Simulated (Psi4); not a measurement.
# CHClGaNO (SMILES O=C=[N][GaH][Cl]) at HF/cc-pVDZ

Aim: the vertical ionisation energy of CHClGaNO at HF/cc-pVDZ, from 2 runs. 

The results are computed with Psi4 1.11.

## 1. The structure to begin with

CHClGaNO has 6 atoms, charge 0, and is taken as a singlet. SMILES: `O=C=[N][GaH][Cl]`. Geometry: relaxed at PBE0-D4/def2-TZVP. This is one conformer, not always the lowest.

Bond lengths: O1–C2 1.163 Å, C2–N3 1.203 Å, N3–Ga4 1.824 Å, Ga4–Cl5 2.132 Å, Ga4–H6 1.540 Å. Angles: O1–C2–N3 176.4°, C2–N3–Ga4 142.4°, N3–Ga4–Cl5 115.2°, N3–Ga4–H6 121.8°, Cl5–Ga4–H6 123.0°.

## 2. A single-point energy at HF/cc-pVDZ

Contents of job.dat:

```
memory 1600 mb

molecule mol {
  0 1
  O     -0.700200    -2.626600    -0.696700
  C     -0.691800    -1.486000    -0.467600
  N     -0.756800    -0.304700    -0.247900
  Ga     0.248500     1.124400     0.275700
  Cl     2.297400     0.694600     0.677800
  H     -0.354900     2.534400     0.412700
  units angstrom
  symmetry c1
}

set {
  basis    cc-pVDZ
  puream   true
  scf_type pk
}

E, wfn = energy("hf", return_wfn=True)
```

Launch:

```bash
$ psi4 job.dat job.out -n 1
```

job.out:

```text
[...]
  Running in c1 symmetry.
[...]
  Nuclear repulsion =  378.168382856798132
[...]
  Multiplicity = 1
[...]
  Nalpha       = 35
  Nbeta        = 35
[...]
    Number of basis functions: 92
[...]
   @RHF iter   1: -2549.95435270044436   -4.47297e+00   1.19030e-02 ADIIS/DIIS
[...]
   @RHF iter   9: -2550.59851139141756   -4.62323e-08   5.38222e-07 DIIS
[...]
    Orbital Energies [Eh]
    ---------------------
    Doubly Occupied:
       1A   -378.941883     2A   -104.827362     3A    -48.286535
       4A    -42.617216     5A    -42.614535     6A    -42.613747
       7A    -20.612845     8A    -15.584343     9A    -11.412985
      10A    -10.555113    11A     -8.022031    12A     -8.019842
      13A     -8.019613    14A     -6.490762    15A     -4.585781
      16A     -4.582015    17A     -4.579654    18A     -1.467823
      19A     -1.300318    20A     -1.291976    21A     -1.288076
      22A     -1.284245    23A     -1.283921    24A     -1.232062
      25A     -1.080416    26A     -0.759600    27A     -0.709036
      28A     -0.644142    29A     -0.643427    30A     -0.571229
      31A     -0.509987    32A     -0.477748    33A     -0.464609
      34A     -0.445178    35A     -0.442525
[...]
  @RHF Final Energy: -2550.59851139141756
   => Energetics <=
    Nuclear Repulsion Energy =            378.1683828567981323
    One-Electron Energy =               -4301.0086921089114185
    Two-Electron Energy =                1372.2417978606961242
    Total Energy =                      -2550.5985113914175599
[...]
 Multipole Moments:
 ------------------------------------------------------------------------------------
     Multipole            Electronic (a.u.)      Nuclear  (a.u.)        Total (a.u.)
 ------------------------------------------------------------------------------------
 L = 1.  Multiply by 2.5417464519 to convert [e a0] to [Debye]
 Dipole X            :          0.7735366           -1.0890855           -0.3155488
 Dipole Y            :          4.8635982           -3.8438148            1.0197834
 Dipole Z            :          1.1520496           -1.0242108            0.1278388
 Magnitude           :                                                    1.0751149
[...]
```

It took 25 s on 1 thread of Intel Xeon at 2.60GHz (Ice Lake), shared host; peak memory 0.52 GiB.

## 3. The doublet cation

Contents of job.dat:

```
memory 1600 MB

molecule system {
  1 2
  O     -0.700200    -2.626600    -0.696700
  C     -0.691800    -1.486000    -0.467600
  N     -0.756800    -0.304700    -0.247900
  Ga     0.248500     1.124400     0.275700
  Cl     2.297400     0.694600     0.677800
  H     -0.354900     2.534400     0.412700
  symmetry c1
}

set {
  basis cc-pVDZ
  reference uhf
  puream true
  scf_type pk
  maxiter 100
}

energy_value, wavefunction = energy("hf", return_wfn=True)
```

Launch:

```bash
$ psi4 -i job.dat -o job.out -n 1
```

job.out:

```text
[...]
  Running in c1 symmetry.
[...]
  Nuclear repulsion =  378.168382856798132
[...]
  Multiplicity = 2
[...]
  Nalpha       = 35
  Nbeta        = 34
[...]
    Number of basis functions: 92
[...]
   @UHF iter   1: -2549.47988418401928   -3.99850e+00   1.24759e-02 ADIIS/DIIS
[...]
   @UHF iter  19: -2550.19638796807476   -2.67160e-08   6.37616e-07 DIIS
[...]
   @S^2 Observed:                7.583277042E-01
[...]
    Orbital Energies [Eh]
    ---------------------
    Alpha Occupied:
       1A   -379.160329     2A   -105.213468     3A    -48.505503
       4A    -42.835718     5A    -42.833907     6A    -42.832299
       7A    -20.774789     8A    -15.763663     9A    -11.577858
      10A    -10.940137    11A     -8.425119    12A     -8.401241
      13A     -8.399057    14A     -6.709346    15A     -4.802802
      16A     -4.802180    17A     -4.796839    18A     -1.623773
      19A     -1.528949    20A     -1.512044    21A     -1.507021
      22A     -1.501911    23A     -1.499926    24A     -1.458971
      25A     -1.411033    26A     -0.947022    27A     -0.896107
      28A     -0.885067    29A     -0.849560    30A     -0.821843
      31A     -0.801161    32A     -0.800511    33A     -0.709285
      34A     -0.621895    35A     -0.614479
[...]
  @UHF Final Energy: -2550.19638796807476
   => Energetics <=
    Nuclear Repulsion Energy =            378.1683828567981323
    One-Electron Energy =               -4284.3811930321217005
    Two-Electron Energy =                1356.0164222072487519
    Total Energy =                      -2550.1963879680752143
  UHF NO Occupations:
  HONO-2 :   33  A 1.9992834
  HONO-1 :   34  A 1.9969706
  HONO-0 :   35  A 1.0000000
  LUNO+0 :   36  A 0.0030294
  LUNO+1 :   37  A 0.0007166
[...]
 Multipole Moments:
 ------------------------------------------------------------------------------------
     Multipole            Electronic (a.u.)      Nuclear  (a.u.)        Total (a.u.)
 ------------------------------------------------------------------------------------
 L = 1.  Multiply by 2.5417464519 to convert [e a0] to [Debye]
 Dipole X            :          2.9074367           -1.0890855            1.8183512
 Dipole Y            :          5.4224413           -3.8438148            1.5786266
 Dipole Z            :          1.7711337           -1.0242108            0.7469229
 Magnitude           :                                                    2.5211816
[...]
```

Run time: 26 s. Hardware: 1 thread of Intel Xeon at 2.60GHz (Ice Lake), shared host; peak memory 0.53 GiB.

## 4. Outcome

At HF/cc-pVDZ:

| quantity | value |
| --- | --- |
| singlet CHClGaNO: total energy | -2550.59851 Eh |
| singlet CHClGaNO: dipole moment | 2.73 D |
| singlet CHClGaNO: HOMO energy | -12.04 eV |
| singlet CHClGaNO: LUMO energy | 1.11 eV |
| singlet CHClGaNO: HOMO–LUMO gap | 13.15 eV |
| doublet cation: total energy | -2550.19639 Eh |
| doublet cation: HOMO energy (highest over α and β) | -16.66 eV |
| doublet cation: LUMO energy (lowest over α and β) | -9.45 eV |
| doublet cation: ⟨S²⟩ | 0.758 |
| vertical ionisation energy (to the doublet cation) | 10.942 eV |

The vertical ionisation energy comes to 10.94 eV (1056 kJ/mol). −ε(HOMO) before ionisation, 12.04 eV, is 1.10 eV above this ionisation energy.
